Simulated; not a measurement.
# HfScN3: the cost of one run

Computed with an electronic-structure code (DFT PBE, scalar-relativistic, plane waves, PAW, unless a step's input says otherwise).

1 further run of the same task is left out (it didn't finish).

## 1. The system as given

The structure is trigonal, space group R3m (No. 160). The conventional cell has a = 5.287 Å, b = 5.287 Å, c = 8.265 Å, α = 90.00°, β = 90.00°, γ = 120.00°. Around Hf (site symmetry 3m) lie 9 N at 2.65 to 2.77 Å. Sc (site symmetry 3m) is surrounded by 3 N at 1.37 Å. Around N (site symmetry m) lie 1 Sc at 1.37 Å.

Structure file:

```xyz
5
Lattice="2.6435 1.5262 2.7550 -2.6435 1.5262 2.7550 0.0000 -3.0524 2.7550" Properties=species:S:1:pos:R:3 pbc="T T T"
Hf    0.0000    0.0000    8.1118
Sc    0.0000    0.0000    4.0427
N     1.1000    0.6351    4.5578
N    -1.1000    0.6351    4.5578
N     0.0000   -1.2701    4.5578
```

The cell is invented: species swapped into a database cell of KClO3 (R3m, No. 160), with Hf on the K sites, Sc on the Cl sites and N on the O sites. The dimensions are guesses.

## 2. A first look at the guess

Contents of input.yaml:

```yaml
crystal:
  lattice:
    - [2.6434511, 1.5261972, 2.75501229]
    - [-2.6434511, 1.5261972, 2.75501229]
    - [0.0, -3.05239441, 2.75501229]
  atoms:
    - { symbol: Hf, position: [0.98146302, 0.98146302, 0.98146302] }
    - { symbol: Sc, position: [0.48913601, 0.48913601, 0.48913601] }
    - { symbol: "N", position: [0.828861, 0.412752, 0.412752] }
    - { symbol: "N", position: [0.412752, 0.828861, 0.412752] }
    - { symbol: "N", position: [0.412752, 0.412752, 0.828861] }
basis:
  ecutwfc: 420
kpoints:
  mp_grid: { grid: [6, 6, 6] }
hamiltonian:
  xc: pbe
scf:
  occupations: { method: gaussian, width: 0.1 }
  lower_state_search: "off"
output:
  forces: true
  stress: true
  eigenvalues: true
```

Run with:

```sh
$ dft run input.yaml --threads 1 --pin off --max-ram 2560MiB --backend cpu --events-out ev --progress --plain --runs-dir out
```

**Question.** How long does this run take on 1 thread of Intel Xeon at 2.50GHz (Skylake/Cascade Lake), shared host, and how much memory does it need?

About 14 s, with a peak of 0.38 GiB.
